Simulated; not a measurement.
# MgTlB3: one candidate of a structure search, part 2 of 2

Aim: relax a trial structure of MgTlB3 and see where it ends.

DFT PBE, scalar-relativistic, plane waves, PAW. The steps go on from the part before.

### Step 4. Final relaxation

The end of the coarse run is made exact in the group found at a tolerance of 0.06 Å and reduced to its primitive cell.

input.yaml reads:

```yaml
crystal:
  lattice:
    - [4.4986294066, 0.0, 0.0]
    - [0.0, 4.4986294066, 0.0]
    - [0.0, 0.0, 4.4986294066]
  atoms:
    - { symbol: Mg, position: [0.5, 0.5, 0.5] }
    - { symbol: Tl, position: [0.0, 0.0, 0.0] }
    - { symbol: B, position: [0.0, 0.5, 0.5] }
    - { symbol: B, position: [0.5, 0.0, 0.5] }
    - { symbol: B, position: [0.5, 0.5, 0.0] }
basis:
  ecutwfc: 420
kpoints:
  mp_grid: { grid: [8, 8, 8] }
hamiltonian:
  xc: pbe
scf:
  occupations: { method: gaussian, width: 0.1 }
output:
  forces: true
  stress: true
  eigenvalues: true
  write_density: true
  write_potential: true
  elf: true
  volumetric_format: npy
relax:
  adjacent_minimum: "off"
  f_tol: 0.01
  max_steps: 80
  cell: { stress_tol: 0.05 }
```

Launch:

```
$ dft run input.yaml --threads 1 --pin off --max-ram 2048MiB --backend cpu --events-out ev --progress --plain --runs-dir out
```

Output, shortened:

```text
Warning: RAYON_NUM_THREADS=1 ignored (pool sized by the plan → 1); use --threads N
[...]
Pseudopotentials: kind: paw
Pseudopotential: Mg, paw, valence charge 10, recommended cutoff 420 eV (normal), Mg.paw
Pseudopotential: Tl, paw, valence charge 13, recommended cutoff 420 eV (normal), Tl.paw
Pseudopotential: B, paw, valence charge 3, recommended cutoff 420 eV (normal), B.paw
Functional definition: PBE
[...]
Crystal: 5 atoms, lattice volume = 91.042 Å³
Basis set: ecut = 420 eV, 1791 PW (Γ), exchange–correlation on 64×64×64 points (8 copies of the dense FFT grid, shifted against one another)
Bands: 21, of which v1, the nominal top of the filled ones, is band 16 counted from 1 (15 counted from 0)
Symmetry: 48 space group operations
Space group: Pm-3m (ITA 221), of the structure as read, at distance tolerance 4.5e-5 Å
k-points: 35 of 512
[...]
--- Relaxed structure (3 steps of the walk, 3 accepted, 1 SCFs on fresh bases) ---
  F+E_penalty+E_count = -13825.36334897 eV   max|allowed force component| = 3.929e-29 eV/Å   (the final SCF, on the basis selected at the relaxed cell)
  cell:  # Å, volume = 90.2443 Å³
    - [4.485455911104122, 9.52934087066601e-35, 1.925929944387236e-34]
    - [2.5578757073892976e-34, 4.485455911104122, 1.4444474582904269e-34]
    - [1.925929944387236e-34, 1.4444474582904269e-34, 4.485455911104122]
  atoms:
    - { symbol: Mg, position: [0.49999999999999994, 0.49999999999999994, 0.49999999999999994] }
    - { symbol: Tl, position: [-1.1873497118005852e-36, 2.5084853068881535e-37, 2.4527411893411217e-37] }
    - { symbol: B, position: [7.636944157535745e-37, 0.49999999999999994, 0.49999999999999994] }
    - { symbol: B, position: [0.49999999999999994, 1.114882358644445e-37, 0.49999999999999994] }
    - { symbol: B, position: [0.49999999999999994, 0.49999999999999994, 2.22976471593011e-38] }
```

Wall time 27 s (1 thread of Arm Neoverse N1, shared host); peak memory 0.38 GiB.

Step by step:

| step | energy from step 1 (eV/cell) | largest force component (eV/Å) | pressure (GPa) | volume (Å³) |
| --- | --- | --- | --- | --- |
| 1 | 0.0000 | 0.0000 | -0.38 | 91.04 |
| 2 | -0.0011 | 0.0000 | -0.11 | 90.48 |
| 3 | -0.0012 | 0.0000 | 0.00 | 90.24 |
| 4 | -0.0010 | 0.0000 | 0.00 | 90.24 |

Step 1 is the start. Step 4 repeats the geometry before it on a plane-wave basis chosen anew for that cell, so its energy need not be comparable with the rows above.

|  | before | after | change |
| --- | --- | --- | --- |
| a (Å) | 4.499 | 4.485 | -0.3 % |
| b (Å) | 4.499 | 4.485 | -0.3 % |
| c (Å) | 4.499 | 4.485 | -0.3 % |
| volume (Å³/atom) | 18.21 | 18.05 | -0.9 % |
| shortest distance (Å) | 2.249 | 2.243 | -0.3 % |
| space group (0.01 Å) | Pm-3m | Pm-3m | same |

Forces and stress were held to the start's 48 operations: a distortion of lower symmetry was not tested.

Density in a lattice plane of the grid's cell (edges 4.49 and 4.49 Å, at 0.500 of the third edge), which holds Mg and B.

Ten even steps from ' ' (0.04 e/Å³) to '@' (25.58 e/Å³):
```
                                                
                                                
                                                
                                                
                                                
                                                
                                                
                      ..::..                    
                    ::++##++::                  
                  ..--%%@@%%--..                
                    ::++##++::                  
                      ..::..                    
                                                
                                                
                                                
                                                
                                                
                                                
                                                
                                                
```
Columns run along the first of these edges and rows up along the second, over one cell in 24 and 20 even steps from the bottom left corner. Atoms in the plane (fractional): Mg at (0.50, 0.50), B at (0.00, 0.50), B at (0.50, 0.00).

ELF in the same plane.

Values, 12 rows by 12 columns:
```
0.06 0.08 0.17 0.52 0.79 0.71 0.58 0.71 0.79 0.52 0.17 0.08
0.18 0.17 0.19 0.40 0.76 0.89 0.91 0.89 0.76 0.40 0.19 0.17
0.55 0.52 0.40 0.33 0.46 0.54 0.53 0.54 0.46 0.33 0.40 0.52
0.72 0.79 0.76 0.46 0.13 0.10 0.15 0.10 0.13 0.46 0.76 0.79
0.25 0.71 0.89 0.54 0.10 0.36 0.38 0.36 0.10 0.54 0.89 0.71
0.00 0.58 0.91 0.53 0.15 0.38 0.23 0.38 0.15 0.53 0.91 0.58
0.25 0.71 0.89 0.54 0.10 0.36 0.38 0.36 0.10 0.54 0.89 0.71
0.72 0.79 0.76 0.46 0.13 0.10 0.15 0.10 0.13 0.46 0.76 0.79
0.55 0.52 0.40 0.33 0.46 0.54 0.53 0.54 0.46 0.33 0.40 0.52
0.18 0.17 0.19 0.40 0.76 0.89 0.91 0.89 0.76 0.40 0.19 0.17
0.06 0.08 0.17 0.52 0.79 0.71 0.58 0.71 0.79 0.52 0.17 0.08
0.05 0.06 0.18 0.55 0.72 0.25 0.00 0.25 0.72 0.55 0.18 0.06
```
Columns run along the first of these edges and rows up along the second, over one cell in 12 and 12 even steps from the bottom left corner. Atoms in the plane (fractional): Mg at (0.50, 0.50), B at (0.00, 0.50), B at (0.50, 0.00).

Both are smooth fields of the valence electrons: close to the nuclei they are not physical.

The highest ELF values outside the cores: 0.91 on the B–Mg line, 0.8 Å from B.

### Step 5. Outcome

This closing draws on all 2 parts. Changes of volume or cell count from the first structure of part 1.

```
                              quantity                                                                      value
symmetry at the end (tolerance 0.05 Å)                                                space group Pm-3m (No. 221)
                     conventional cell  a = 4.485 Å, b = 4.485 Å, c = 4.485 Å, α = 90.00°, β = 90.00°, γ = 90.00°
                                volume                                                              18.05 Å³/atom
              energy over the elements                                                              +2.07 eV/atom
                       gap on the mesh                                                               none (metal)
```

The space group Pm-3m (No. 221) is kept, and the volume per atom grows by 38.9 % from the first guess. With a positive formation energy it can't be a ground state. No finished test with a distortion of lower symmetry is shown, so the end may be a saddle point. Spin-orbit coupling is left out for Tl.
